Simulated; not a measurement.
**Ti2WC3: a trial structure relaxed**

The task: take a trial cell of Ti2WC3 to zero force and stress.

Program: an electronic-structure code. Level of theory: DFT PBE, scalar-relativistic, plane waves, PAW. These are calculated values, not measurements.

**1. The structure to begin with**

It takes space group P-6m2 (No. 187, hexagonal). Conventional cell: a = 3.216 Å, b = 3.216 Å, c = 9.411 Å, α = 90.00°, β = 90.00°, γ = 120.00°. Ti (site symmetry 3m) is surrounded by 6 C at 2.43 Å. Around W (site symmetry -6m2) lie 6 C at 2.43 Å. C (site symmetry -6m2) is surrounded by 6 Ti at 2.43 Å. C (site symmetry 3m) has 3 Ti at 2.43 Å and 3 W at 2.43 Å as nearest neighbours.

As a file:

```
Ti W C
1.0
     3.21619    0.00000    0.00000
    -1.60809    2.78530    0.00000
     0.00000    0.00000    9.41071
Ti W C
2 1 3
Direct
  0.00000 0.00000 0.83333
  0.00000 0.00000 0.16667
  0.00000 0.00000 0.50000
  0.66667 0.33333 0.00000
  0.66667 0.33333 0.33333
  0.66667 0.33333 0.66667
```

The start is an ordering of an alloy on its end members' structure types: elements ordered on the sites of the WC type, W/Ti on W (P-6m2, No. 187).

**2. The guess as it stands, on a coarse mesh**

Input file input.yaml:

```yaml
crystal:
  lattice:
    - [3.21618727, 0.0, 0.0]
    - [-1.60809364, 2.78529988, 0.0]
    - [0.0, 0.0, 9.41071124]
  atoms:
    - { symbol: Ti, position: [0.0, 0.0, 0.83333333] }
    - { symbol: Ti, position: [0.0, 0.0, 0.16666667] }
    - { symbol: W, position: [0.0, 0.0, 0.5] }
    - { symbol: C, position: [0.66666667, 0.33333333, 0.0] }
    - { symbol: C, position: [0.66666667, 0.33333333, 0.33333333] }
    - { symbol: C, position: [0.66666667, 0.33333333, 0.66666667] }
basis:
  ecutwfc: 420
kpoints:
  mp_grid: { grid: [6, 6, 2] }
hamiltonian:
  xc: pbe
scf:
  occupations: { method: gaussian, width: 0.1 }
  lower_state_search: "off"
output:
  forces: true
  stress: true
  eigenvalues: true
```

Run with:

```sh
> dft run input.yaml --threads 1 --pin off --max-ram 2560MiB --backend cpu --events-out ev --progress --plain --runs-dir out
```

What it wrote, cut to the lines that bear on the results:

```text
[...]
SCF converged after 9 iterations
Free energy (F): -16134.105208 eV
[...]
E sigma→0 (E₀):  -16134.093322 eV
Entropy (-TS):   -0.023771 eV (-3.962 meV/atom)
Fermi energy:    11.187499 eV
[...]
--- Forces (eV/Å), atoms counted from 1 ---
  atom   1  Ti     0.00000000     0.00000000     0.36234582
  atom   2  Ti     0.00000000     0.00000000    -0.36234582
  atom   3  W      0.00000000     0.00000000     0.00000000
  atom   4  C      0.00000000     0.00000000     0.00000000
  atom   5  C      0.00000000     0.00000000     1.27588210
  atom   6  C      0.00000000     0.00000000    -1.27588210
[...]
--- Stress (GPa, compression-positive) ---
      -34.633921       0.000000       0.000000
        0.000000     -34.633921       0.000000
        0.000000       0.000000     -57.993427
  P = ⅓ Tr σ = -42.4204 GPa (-424.204 kbar)
--- Band table (eV; the first three rows and the last of 14) ---
[...]
```

Wall time 3.6 s (1 thread of Intel Xeon Platinum 8259CL at 2.50GHz (Skylake/Cascade Lake), shared host); peak memory 0.39 GiB.

The probe gives pressure -42.4 GPa, largest force 1.28 eV/Å, gap on this mesh none (metal). A cheap, loose relaxation comes first.

**3. Rough relaxation on the coarse mesh**

input.yaml, as its differences from that of step 2:

```diff
@@ -25 +25,6 @@
   eigenvalues: true
+relax:
+  adjacent_minimum: "off"
+  f_tol: 0.04
+  max_steps: 70
+  cell: { stress_tol: 0.4 }
```

Run with:

```sh
> dft run input.yaml --threads 1 --pin off --max-ram 2560MiB --backend cpu --events-out ev --progress --plain --runs-dir out
```

What it wrote:

```text
Warning: RAYON_NUM_THREADS=1 ignored (pool sized by the plan → 1); use --threads N
Engine: dft, x86_64-unknown-linux-gnu
Pseudopotentials: kind: paw
Pseudopotential: Ti, paw, valence charge 12, recommended cutoff 420 eV (normal), Ti.paw
Pseudopotential: W, paw, valence charge 14, recommended cutoff 420 eV (normal), W.paw
Pseudopotential: C, paw, valence charge 4, recommended cutoff 420 eV (normal), C.paw
Functional definition: PBE
  parameter kappa = 0.804
  parameter beta = 0.06672455060314922
  exchange = pbe_x(kappa = kappa, mu = beta*pi^2/3)
  correlation = pbe_c(beta = beta)
Crystal: 6 atoms, lattice volume = 84.302 Å³
Basis set: ecut = 420 eV, 1663 PW (Γ), exchange–correlation on 48×48×128 points (8 copies of the dense FFT grid, shifted against one another)
Bands: 31, of which v1, the nominal top of the filled ones, is band 25 counted from 1 (24 counted from 0)
Symmetry: 12 space group operations
Space group: P-6m2 (ITA 187), of the structure as read, at distance tolerance 4.4e-5 Å
k-points: 14 of 72 (time reversal used)
Non-local potential: Ti, projectors of the file, l = 0: 3, l = 1: 2, l = 2: 3, l = 3: 1
Non-local potential: W, projectors of the file, l = 0: 3, l = 1: 2, l = 2: 2, l = 3: 1
Non-local potential: C, projectors of the file, l = 0: 2, l = 1: 2, l = 2: 1
PAW form: soft (Blöchl's): semilocal exchange-correlation on the pseudo side does not see the compensation charge
PAW one-centre angular grid: Ti, 590 points (default); XC on 64 Gauss nodes
PAW one-centre angular grid: W, 590 points (default); XC on 64 Gauss nodes
PAW one-centre angular grid: C, 110 points (default); XC on 64 Gauss nodes
Initial density: superposition of atomic densities (neutral atoms: chi_scale 0, normalization atom), corrected by the library's trained network
Initial wavefunctions: pseudopotential atomic-orbital guess
Functional: x = pbe(κ = 0.804, μ = 0.2195149727645171), c = pbe(β = 0.06672455060314922)
SCF iter   1: F=—  HF=-16134.229661 eV  |F-HF|=—  |Δ(HF+E_count)|=         —  Δρ=2.16e-2  dr2=2.18e0  ethr=1.77e-3  ⟨swp⟩=4.1  Hψ=1680  notcnv=0
preconditioner: auto → Resta (q_TF=auto, 2.501 Å⁻¹)  ε∞=15.9  [insulator: Δε(μ)=0.171 eV  Ē_g=5.351 eV  σ=0.100 eV  W_gap=0.54  n_scr=24 (ndim 8)  ℏωp=20.6 eV  f_vac=0.000  D(μ)=2.34/eV (n_scr^D=6)  ε∞_Penn≈15.9]
SCF iter   2: F=—  HF=-16134.118583 eV  |F-HF|=—  |Δ(HF+E_count)|=   1.11e-1  Δρ=7.13e-3  dr2=2.66e-1  ethr=1.77e-3  ⟨swp⟩=2.0  Hψ=611  notcnv=0  defer=13
preconditioner: auto → Kerker (q_TF=auto, 2.501 Å⁻¹)  [metal: Δε(μ)=0.011 eV  Ē_g=5.210 eV  σ=0.100 eV  W_gap=0.06  n_scr=24 (ndim 8)  ℏωp=20.6 eV  f_vac=0.000  D(μ)=4.14/eV (n_scr^D=38)]
SCF iter   3: F=—  HF=-16134.105811 eV  |F-HF|=—  |Δ(HF+E_count)|=   1.28e-2  Δρ=2.78e-3  dr2=7.98e-3  ethr=5.32e-4  ⟨swp⟩=1.6  Hψ=442  notcnv=0  defer=13
SCF iter   4: F=—  HF=-16134.105369 eV  |F-HF|=—  |Δ(HF+E_count)|=   4.42e-4  Δρ=1.21e-3  dr2=3.79e-3  ethr=1.60e-5  ⟨swp⟩=2.4  Hψ=527  notcnv=0  defer=13
SCF iter   5: F=—  HF=-16134.105241 eV  |F-HF|=—  |Δ(HF+E_count)|=   1.28e-4  Δρ=3.04e-4  dr2=1.22e-4  ethr=7.57e-6  ⟨swp⟩=1.6  Hψ=477  notcnv=0  defer=13
SCF iter   6: F=—  HF=-16134.105247 eV  |F-HF|=—  |Δ(HF+E_count)|=   6.38e-6  Δρ=1.03e-4  dr2=1.19e-5  ethr=2.44e-7  ⟨swp⟩=2.0  Hψ=597  notcnv=0  defer=13
SCF iter   7: F=—  HF=-16134.105207 eV  |F-HF|=—  |Δ(HF+E_count)|=   3.98e-5  Δρ=2.66e-5  dr2=8.55e-7  ethr=2.38e-8  ⟨swp⟩=2.0  Hψ=607  notcnv=0  defer=11
SCF iter   8: F=—  HF=-16134.105208 eV  |F-HF|=—  |Δ(HF+E_count)|=   1.17e-7  Δρ=7.44e-6  dr2=1.29e-7  ethr=2.00e-10  ⟨swp⟩=7.5  Hψ=1651  notcnv=0
SCF iter   9: F=-16134.105208 eV  HF=-16134.105208 eV  |F-HF|=1.91e-8  |Δ(HF+E_count)|=   3.57e-9  Δρ=2.41e-6  dr2=2.42e-8  ethr=2.00e-10  ⟨swp⟩=3.3  Hψ=1187  notcnv=0
SCF 1 converged in 9 iterations: F = -16134.105208 eV  dr2 = 2.42e-8
relax step   1: F+E_penalty+E_count = -16134.10520753 eV  Δ(F+E_penalty+E_count) = +0.000e0 eV  max|allowed force component| = 1.276e0 eV/Å  Δτ_max = 0.0000 Å  P = -42.420 GPa  Ω = 84.302 Å³  (9 SCF iters, dr2 threshold 1.00e-7 eV, accepted)
Crystal: 6 atoms, lattice volume = 75.683 Å³
Basis set: ecut = 420 eV, 1469 PW (Γ), exchange–correlation on 48×48×128 points (8 copies of the dense FFT grid, shifted against one another)
Initial density: handed on by an earlier stage of this run
Initial wavefunctions: those handed on with the density
SCF iter   1: F=—  HF=-16136.720071 eV  |F-HF|=—  |Δ(HF+E_count)|=         —  Δρ=3.43e-2  dr2=6.42e0  ethr=3.10e-3  ⟨swp⟩=8.9  Hψ=1905  notcnv=0
preconditioner: auto → Kerker (q_TF=auto, 2.546 Å⁻¹)  [metal: Δε(μ)=0.005 eV  Ē_g=5.694 eV  σ=0.100 eV  W_gap=0.03  n_scr=24 (ndim 8)  ℏωp=21.8 eV  f_vac=0.000  D(μ)=9.50/eV (n_scr^D=138)]
SCF iter   2: F=—  HF=-16136.459697 eV  |F-HF|=—  |Δ(HF+E_count)|=   2.60e-1  Δρ=1.32e-2  dr2=1.29e0  ethr=3.10e-3  ⟨swp⟩=1.1  Hψ=566  notcnv=0  defer=3
SCF iter   3: F=—  HF=-16136.398051 eV  |F-HF|=—  |Δ(HF+E_count)|=   6.16e-2  Δρ=4.34e-3  dr2=1.32e-1  ethr=2.57e-3  ⟨swp⟩=1.3  Hψ=430  notcnv=0  defer=3
SCF iter   4: F=—  HF=-16136.389925 eV  |F-HF|=—  |Δ(HF+E_count)|=   8.13e-3  Δρ=1.21e-3  dr2=2.31e-3  ethr=2.65e-4  ⟨swp⟩=1.5  Hψ=500  notcnv=0  defer=8
SCF iter   5: F=—  HF=-16136.389746 eV  |F-HF|=—  |Δ(HF+E_count)|=   1.79e-4  Δρ=5.27e-4  dr2=3.79e-4  ethr=4.62e-6  ⟨swp⟩=2.0  Hψ=536  notcnv=0  defer=8
SCF iter   6: F=—  HF=-16136.389723 eV  |F-HF|=—  |Δ(HF+E_count)|=   2.24e-5  Δρ=1.49e-4  dr2=3.58e-5  ethr=7.57e-7  ⟨swp⟩=2.0  Hψ=583  notcnv=0  defer=8
SCF iter   7: F=—  HF=-16136.389722 eV  |F-HF|=—  |Δ(HF+E_count)|=   1.69e-6  Δρ=4.65e-5  dr2=1.57e-6  ethr=7.17e-8  ⟨swp⟩=2.0  Hψ=561  notcnv=0  defer=8
SCF iter   8: F=-16136.389722 eV  HF=-16136.389722 eV  |F-HF|=2.07e-7  |Δ(HF+E_count)|=   2.75e-7  Δρ=1.39e-5  dr2=2.88e-7  ethr=1.20e-9  ⟨swp⟩=7.6  Hψ=1804  notcnv=0
SCF 2 converged in 8 iterations: F = -16136.389722 eV  dr2 = 2.88e-7
relax step   2: F+E_penalty+E_count = -16136.38972180 eV  Δ(F+E_penalty+E_count) = -2.285e0 eV  max|allowed force component| = 8.302e-1 eV/Å  Δτ_max = 0.0361 Å  P = -32.332 GPa  Ω = 75.683 Å³  energy of the carried Pulay correction = +1.053e-2 eV  (8 SCF iters, dr2 threshold 6.00e-7 eV, accepted)
Crystal: 6 atoms, lattice volume = 67.528 Å³
Basis set: ecut = 420 eV, 1313 PW (Γ), exchange–correlation on 48×48×128 points (8 copies of the dense FFT grid, shifted against one another)
SCF iter   1: F=—  HF=-16138.097588 eV  |F-HF|=—  |Δ(HF+E_count)|=         —  Δρ=3.89e-2  dr2=6.82e0  ethr=3.10e-3  ⟨swp⟩=9.0  Hψ=1945  notcnv=0
preconditioner: auto → Kerker (q_TF=auto, 2.595 Å⁻¹)  [metal: Δε(μ)=0.063 eV  Ē_g=6.241 eV  σ=0.100 eV  W_gap=0.32  n_scr=24 (ndim 8)  ℏωp=23.0 eV  f_vac=0.000  D(μ)=9.80/eV (n_scr^D=174)]
SCF iter   2: F=—  HF=-16137.802985 eV  |F-HF|=—  |Δ(HF+E_count)|=   2.95e-1  Δρ=1.55e-2  dr2=1.45e0  ethr=3.10e-3  ⟨swp⟩=1.4  Hψ=572  notcnv=0  defer=1
SCF iter   3: F=—  HF=-16137.724223 eV  |F-HF|=—  |Δ(HF+E_count)|=   7.88e-2  Δρ=6.15e-3  dr2=2.12e-1  ethr=2.89e-3  ⟨swp⟩=1.4  Hψ=432  notcnv=0  defer=1
SCF iter   4: F=—  HF=-16137.709526 eV  |F-HF|=—  |Δ(HF+E_count)|=   1.47e-2  Δρ=1.47e-3  dr2=2.66e-3  ethr=4.23e-4  ⟨swp⟩=1.8  Hψ=563  notcnv=0  defer=7
SCF iter   5: F=—  HF=-16137.709253 eV  |F-HF|=—  |Δ(HF+E_count)|=   2.73e-4  Δρ=6.50e-4  dr2=4.79e-4  ethr=5.32e-6  ⟨swp⟩=2.0  Hψ=569  notcnv=0  defer=7
SCF iter   6: F=—  HF=-16137.709227 eV  |F-HF|=—  |Δ(HF+E_count)|=   2.60e-5  Δρ=1.75e-4  dr2=4.40e-5  ethr=9.59e-7  ⟨swp⟩=2.2  Hψ=597  notcnv=0  defer=7
SCF iter   7: F=—  HF=-16137.709224 eV  |F-HF|=—  |Δ(HF+E_count)|=   2.95e-6  Δρ=5.02e-5  dr2=3.21e-6  ethr=8.80e-8  ⟨swp⟩=2.0  Hψ=539  notcnv=0  defer=7
SCF iter   8: F=—  HF=-16137.709224 eV  |F-HF|=—  |Δ(HF+E_count)|=   5.87e-8  Δρ=1.86e-5  dr2=6.98e-7  ethr=1.20e-9  ⟨swp⟩=8.1  Hψ=1813  notcnv=0
SCF iter   9: F=-16137.709224 eV  HF=-16137.709224 eV  |F-HF|=7.05e-9  |Δ(HF+E_count)|=   3.69e-8  Δρ=3.35e-6  dr2=1.18e-8  ethr=1.20e-9  ⟨swp⟩=3.9  Hψ=1299  notcnv=0
the search or the solves at the SCF's close seem to have found levels that the self-consistency loop had missed (the run counts 1). By its estimate they hold under 1e-12 electrons; where the run keeps them, the occupations were computed again with them
SCF 3 converged in 9 iterations: F = -16137.709224 eV  dr2 = 1.18e-8
relax step   3: F+E_penalty+E_count = -16137.70922416 eV  Δ(F+E_penalty+E_count) = -1.320e0 eV  max|allowed force component| = 7.876e-2 eV/Å  Δτ_max = 0.0254 Å  P = -12.256 GPa  Ω = 67.528 Å³  energy of the carried Pulay correction = +2.160e-2 eV  (9 SCF iters, dr2 threshold 6.00e-7 eV, accepted)
[... 12 lines left out ...]
relax step   4: F+E_penalty+E_count = -16137.84373886 eV  Δ(F+E_penalty+E_count) = -1.345e-1 eV  max|allowed force component| = 3.422e-1 eV/Å  Δτ_max = 0.0379 Å  P = +1.139 GPa  Ω = 63.853 Å³  energy of the carried Pulay correction = +2.698e-2 eV  (7 SCF iters, dr2 threshold 6.00e-7 eV, accepted)
[... 11 lines left out ...]
relax step   5: F+E_penalty+E_count = -16137.85109897 eV  Δ(F+E_penalty+E_count) = -7.360e-3 eV  max|allowed force component| = 5.111e-2 eV/Å  Δτ_max = 0.0222 Å  P = +0.488 GPa  Ω = 63.993 Å³  energy of the carried Pulay correction = +2.677e-2 eV  (6 SCF iters, dr2 threshold 6.00e-7 eV, accepted)
[... 11 lines left out ...]
relax step   6: F+E_penalty+E_count = -16137.85488302 eV  Δ(F+E_penalty+E_count) = -3.784e-3 eV  max|allowed force component| = 2.278e-2 eV/Å  Δτ_max = 0.0024 Å  P = -0.074 GPa  Ω = 64.183 Å³  energy of the carried Pulay correction = +2.649e-2 eV  (6 SCF iters, dr2 threshold 6.00e-7 eV, accepted)
[... 12 lines left out ...]
relax step   7: F+E_penalty+E_count = -16137.84369052 eV  Δ(F+E_penalty+E_count) = +1.119e-2 eV  max|allowed force component| = 2.347e-2 eV/Å  Δτ_max = 0.0000 Å  P = -0.266 GPa  Ω = 64.183 Å³  stress off target by 4.26e-1 GPa  SCF on the basis re-selected at this cell (its energy is not comparable with the rows above)  (6 SCF iters)
[... 13 lines left out ...]
relax step   8: F+E_penalty+E_count = -16137.84386806 eV  Δ(F+E_penalty+E_count) = -1.775e-4 eV  max|allowed force component| = 2.714e-3 eV/Å  Δτ_max = 0.0011 Å  P = +0.007 GPa  Ω = 64.126 Å³  energy of the carried Pulay correction = +9.272e-5 eV  (6 SCF iters, dr2 threshold 4.54e-7 eV, accepted)
iter 1 solved again at ethr=5.18e-8 eV; its pass at ethr=3.10e-3 eV (dr2=2.59e-5 eV) is discarded
SCF iter   1: F=—  HF=-16137.843782 eV  |F-HF|=—  |Δ(HF+E_count)|=         —  Δρ=4.59e-6  dr2=3.20e-9  ethr=5.18e-8  ⟨swp⟩=3.4  Hψ=2808  notcnv=0
eigensolver tolerance schedule: the retry pair's looser diagonalisation over-reported the residual by 8101.68 of it (diagonalisation noise at 0.16 of the residual, at the tolerance the schedule requests for it); recorded, not acted on — ethr = c·dr2/N_el stays at c = 1.0e-1
preconditioner: auto → Kerker (q_TF=auto, 2.617 Å⁻¹)  [metal: Δε(μ)=0.012 eV  Ē_g=6.507 eV  σ=0.100 eV  W_gap=0.07  n_scr=24 (ndim 8)  ℏωp=23.6 eV  f_vac=0.000  D(μ)=4.71/eV (n_scr^D=50)]
SCF iter   2: F=—  HF=-16137.843778 eV  |F-HF|=—  |Δ(HF+E_count)|=   3.71e-6  Δρ=2.33e-6  dr2=7.73e-10  ethr=6.39e-12  ⟨swp⟩=3.1  Hψ=965  notcnv=0
iter 3 did not close the SCF: its close was put off for the readings that it lacked (scf_convergence_deferred on its scf_iter line)
SCF iter   3: F=-16137.843778 eV  HF=-16137.843778 eV  |F-HF|=2.18e-11  |Δ(HF+E_count)|=   1.66e-9  Δρ=4.44e-7  dr2=4.15e-11  ethr=1.55e-12  ⟨swp⟩=2.0  Hψ=614  notcnv=0
iter 4 did not close the SCF: its close was put off for the readings that it lacked (scf_convergence_deferred on its scf_iter line)
SCF iter   4: F=-16137.843778 eV  HF=-16137.843778 eV  |F-HF|=3.64e-12  |Δ(HF+E_count)|=  3.64e-11  Δρ=1.31e-7  dr2=5.75e-12  ethr=1.00e-12  ⟨swp⟩=1.0  Hψ=434  notcnv=0
iter 5 did not close the SCF: its close was put off for the readings that it lacked (scf_convergence_deferred on its scf_iter line)
SCF iter   5: F=-16137.843778 eV  HF=-16137.843778 eV  |F-HF|=1.82e-12  |Δ(HF+E_count)|=  1.82e-12  Δρ=2.20e-8  dr2=2.94e-13  ethr=1.00e-12  ⟨swp⟩=1.0  Hψ=434  notcnv=0
iter 6 did not close the SCF: its close was put off for the readings that it lacked (scf_convergence_deferred on its scf_iter line)
SCF iter   6: F=-16137.843778 eV  HF=-16137.843778 eV  |F-HF|=0.00e0  |Δ(HF+E_count)|=  5.46e-12  Δρ=7.34e-9  dr2=4.31e-14  ethr=1.00e-12  ⟨swp⟩=1.0  Hψ=434  notcnv=0
SCF iter   7: F=-16137.843778 eV  HF=-16137.843778 eV  |F-HF|=3.64e-12  |Δ(HF+E_count)|=    0.00e0  Δρ=3.23e-9  dr2=4.66e-15  ethr=1.00e-12  ⟨swp⟩=1.0  Hψ=924  notcnv=0
SCF 9 converged in 7 iterations: F = -16137.843778 eV  dr2 = 4.66e-15
relax step   9: F+E_penalty+E_count = -16137.84377845 eV  Δ(F+E_penalty+E_count) = +8.962e-5 eV  max|allowed force component| = 2.779e-3 eV/Å  Δτ_max = 0.0000 Å  P = +0.006 GPa  Ω = 64.126 Å³  stress off target by 1.11e-2 GPa  SCF on the basis re-selected at this cell (its energy is not comparable with the rows above)  (7 SCF iters)
basis re-selected at this cell: Δ(F+E_penalty+E_count) = +8.962e-5 eV, ΔP = -0.001 GPa vs the last step (what re-selecting the basis moved, of the pressure what is left beyond the Pulay correction that the steps carried, after the strain that the cell walked since its last selection, with what the two solves' SCF thresholds leave and, on support functions, any second-order correction that the steps lacked; it is no measure of the basis error at this ecutwfc). This SCF's stress stands 1.11e-2 GPa from its target on what of the cell is left free (relax.cell.stress_tol is 4.00e-1 GPa) and its largest allowed force component is 2.78e-3 eV/Å (relax.f_tol is 4.00e-2 eV/Å): within both
SCF converged after 7 iterations
Free energy (F): -16137.843778 eV
Harris-Foulkes:  -16137.843778 eV  (|F-HF|=3.64e-12)
Internal energy: -16137.820232 eV  (E = F + TS)
E sigma→0 (E₀):  -16137.832005 eV
Entropy (-TS):   -0.023547 eV (-3.924 meV/atom)
Fermi energy:    15.849995 eV
--- Per-component energies (eV) ---
  E_band       = -319.533906
  E_kinetic    = 1263.867432
  E_local      = -2381.465017  (includes V_loc(G=0)·N_el)
  E_nonlocal   = 91.863093
  E_hartree    = 927.428042
  E_xc         = -609.375037
  E_vxc        = -665.948507  (∫ρ·V_xc dr)
  E_paw        = -10952.395882  (= ΣΔE_a)
  E_vpaw       = -482.707187  (= ΣTr[D̂ρ^β])
  E_aug_tail   = 0.000198  (compensation charges beyond the density's cutoff)
  E_ewald      = -4477.743060
  E_smearing   = -0.023547  (= −TS)
  E_closure    = 0.000000  (closes the sum)
  Σ components = -16137.843778   (vs F -16137.843778, Δ=0.00e0)
--- Forces (eV/Å), atoms counted from 1 ---
  atom   1  Ti    -0.00000000     0.00000000     0.00277946
  atom   2  Ti    -0.00000000     0.00000000    -0.00277946
  atom   3  W     -0.00000000     0.00000000     0.00000000
  atom   4  C     -0.00000000     0.00000000     0.00000000
  atom   5  C      0.00000000     0.00000000    -0.00189829
  atom   6  C     -0.00000000     0.00000000     0.00189829
  max |Σ_I F_I| component: 6.48e-16 eV/Å
--- Stress (GPa, compression-positive) ---
        0.002725       0.000000       0.000000
        0.000000       0.002725       0.000000
        0.000000       0.000000       0.011062
  P = ⅓ Tr σ = 0.0055 GPa (0.055 kbar)
--- Band table (eV; the first three rows and the last of 14) ---
  k-point 0: bands = ["-57.7350", "-40.8163", "-40.7686", "-22.0537", "-21.7520", "-21.7520", "-17.1244", "-16.9568", "-16.9568", "-16.9196", "-16.9196", "-16.7345", "2.8031", "5.0283", "5.3606", "10.2569", "11.4398", "13.2473", "13.2473", "14.0766", "14.5924", "14.5924", "14.7336", "14.7336", "16.7686", "16.7686", "16.8691", "16.8691", "17.1671", "19.0385", "19.0385"]
  k-point 1: bands = ["-57.7350", "-40.8165", "-40.7684", "-22.0542", "-21.7520", "-21.7520", "-17.1073", "-16.9570", "-16.9570", "-16.9194", "-16.9194", "-16.7517", "2.9870", "4.1548", "6.4151", "9.1580", "12.5995", "13.2845", "13.2845", "13.8415", "14.3675", "14.3675", "14.8418", "14.8418", "16.5903", "16.5903", "17.2034", "17.7843", "17.8612", "17.8612", "18.1287"]
  k-point 2: bands = ["-57.7248", "-40.8001", "-40.7529", "-22.0260", "-21.9132", "-21.7889", "-17.1016", "-17.0706", "-17.0296", "-16.9829", "-16.9441", "-16.7166", "3.4004", "5.3858", "5.5045", "10.6240", "11.5982", "12.3055", "13.7780", "13.8622", "13.8705", "14.0792", "14.3358", "14.7153", "15.9735", "16.2002", "16.4492", "17.0260", "17.1815", "18.9322", "19.4835"]
  k-point 13: bands = ["-57.6890", "-40.7430", "-40.6975", "-22.2138", "-22.1628", "-21.9285", "-17.2928", "-17.2550", "-17.2348", "-17.1999", "-16.9931", "-16.6680", "6.0735", "6.0936", "6.7900", "10.1758", "11.4590", "11.5692", "11.7804", "11.8109", "12.7340", "13.3970", "13.8005", "15.0186", "15.8979", "16.4960", "16.7382", "18.2493", "18.5353", "19.4305", "19.6928"]
--- Relaxed structure (7 steps of the walk, 7 accepted, 2 SCFs on fresh bases) ---
  F+E_penalty+E_count = -16137.84377845 eV   max|allowed force component| = 2.779e-3 eV/Å   (the final SCF, on the basis selected at the relaxed cell)
  cell:  # Å, volume = 64.1256 Å³
    - [2.9866312872287972, 2.680709105053336e-9, 0.0]
    - [-1.4933156459359607, 2.586498565137202, 0.0]
    - [0.0, 0.0, 8.301132936656012]
  atoms:
    - { symbol: Ti, position: [-9.251858607474692e-18, -1.8503717008154228e-17, 0.8368056195042372] }
    - { symbol: Ti, position: [-9.251858607474692e-18, -1.8503717008154228e-17, 0.16319438049576276] }
    - { symbol: W, position: [-9.25185860747469e-18, -1.8503717008154228e-17, 0.49999999999999994] }
    - { symbol: C, position: [0.6666666666666666, 0.33333333333333337, 0.0] }
    - { symbol: C, position: [0.6666666666666666, 0.33333333333333337, 0.3380111441814158] }
    - { symbol: C, position: [0.6666666666666666, 0.33333333333333337, 0.6619888558185841] }
```

It took 31 s on 1 thread of Intel Xeon Platinum 8259CL at 2.50GHz (Skylake/Cascade Lake), shared host; peak memory 0.41 GiB.

Relaxation path:

| step | E - E(step 1) (eV/cell) | largest force component (eV/Å) | pressure (GPa) | volume (Å³) |
| --- | --- | --- | --- | --- |
| 1 | 0.0000 | 1.2759 | -42.42 | 84.30 |
| 2 | -2.2845 | 0.8302 | -32.33 | 75.68 |
| 3 | -3.6040 | 0.0788 | -12.26 | 67.53 |
| 4 | -3.7385 | 0.3422 | 1.14 | 63.85 |
| 5 | -3.7459 | 0.0511 | 0.49 | 63.99 |
| 6 | -3.7497 | 0.0228 | -0.07 | 64.18 |
| 7 | -3.7385 | 0.0235 | -0.27 | 64.18 |
| 8 | -3.7387 | 0.0027 | 0.01 | 64.13 |
| 9 | -3.7386 | 0.0028 | 0.01 | 64.13 |

Step 1 is the start. Steps 7, 9 each repeat the geometry before them on a plane-wave basis chosen anew, so the energy can jump there without any move.

|  | before | after | change |
| --- | --- | --- | --- |
| a (Å) | 3.216 | 2.987 | -7.1 % |
| b (Å) | 3.216 | 2.987 | -7.1 % |
| c (Å) | 9.411 | 8.301 | -11.8 % |
| volume (Å³/atom) | 14.05 | 10.69 | -23.9 % |
| shortest distance (Å) | 2.431 | 2.187 | -10.0 % |
| space group (0.01 Å) | P-6m2 | P-6m2 | same |

The run keeps the 12 symmetry operations of the start, so it could not have lowered the symmetry.

[end of part 1 of 3]
